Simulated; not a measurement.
# CsPbF3: the cost of one run

Program: an electronic-structure code. Level of theory: DFT PBE, scalar-relativistic, plane waves, PAW. These are calculated values, not measurements.

6 further runs of the same task are left out: 2 that didn't finish, 4 set aside as unsound or not needed.

### Step 1. The starting structure

Symmetry: Pm-3m, No. 221, cubic system. The conventional cell has a = 4.905 Å, b = 4.905 Å, c = 4.905 Å, α = 90.00°, β = 90.00°, γ = 90.00°. Cs (site symmetry m-3m) is surrounded by 12 F at 3.47 Å. Around Pb (site symmetry m-3m) lie 6 F at 2.45 Å. Around F (site symmetry 4/mmm) lie 2 Pb at 2.45 Å and 4 Cs at 3.47 Å.

Structure file:

```cif
data_structure
_symmetry_space_group_name_H-M 'Pm-3m'
_symmetry_Int_Tables_number 221
_cell_length_a 4.9054
_cell_length_b 4.9054
_cell_length_c 4.9054
_cell_angle_alpha 90.000
_cell_angle_beta 90.000
_cell_angle_gamma 90.000
_cell_volume 118.04
loop_
_atom_site_label
_atom_site_type_symbol
_atom_site_symmetry_multiplicity
_atom_site_Wyckoff_symbol
_atom_site_fract_x
_atom_site_fract_y
_atom_site_fract_z
_atom_site_occupancy
Cs1 Cs 1 b 0.50000 0.50000 0.50000 1
Pb1 Pb 1 a 0.00000 0.00000 0.00000 1
F1 F 3 d 0.50000 0.00000 0.00000 1
```

This cell was relaxed beforehand with the same method: volume 23.61 Å³/atom, gap on the mesh 2.96 eV.

### Step 2. Zero of the scan

The input, input.yaml:

```yaml
crystal:
  lattice:
    - [4.9053882206, 0.0, 0.0]
    - [0.0, 4.9053882206, 0.0]
    - [0.0, 0.0, 4.9053882206]
  atoms:
    - { symbol: Cs, position: [0.5, 0.5, 0.5] }
    - { symbol: Pb, position: [0.0, 0.0, 0.0] }
    - { symbol: F, position: [0.5, 0.0, 0.0] }
    - { symbol: F, position: [0.0, 0.5, 0.0] }
    - { symbol: F, position: [0.0, 0.0, 0.5] }
basis:
  ecutwfc: 420
kpoints:
  mp_grid: { grid: [6, 6, 6] }
hamiltonian:
  xc: pbe
scf:
  occupations: { method: gaussian, width: 0.05 }
output:
  forces: true
  stress: true
  eigenvalues: true
  write_density: true
  write_potential: true
  elf: true
  volumetric_format: npy
```

Launch:

```bash
> dft run input.yaml --threads 2 --pin off --max-ram 5120MiB --backend cpu --events-out ev --progress --plain --runs-dir out
```

Q: Estimate wall time and peak memory on 2 threads of Arm Neoverse V1, shared host.

About 2.7 s, with a peak of 0.41 GiB.
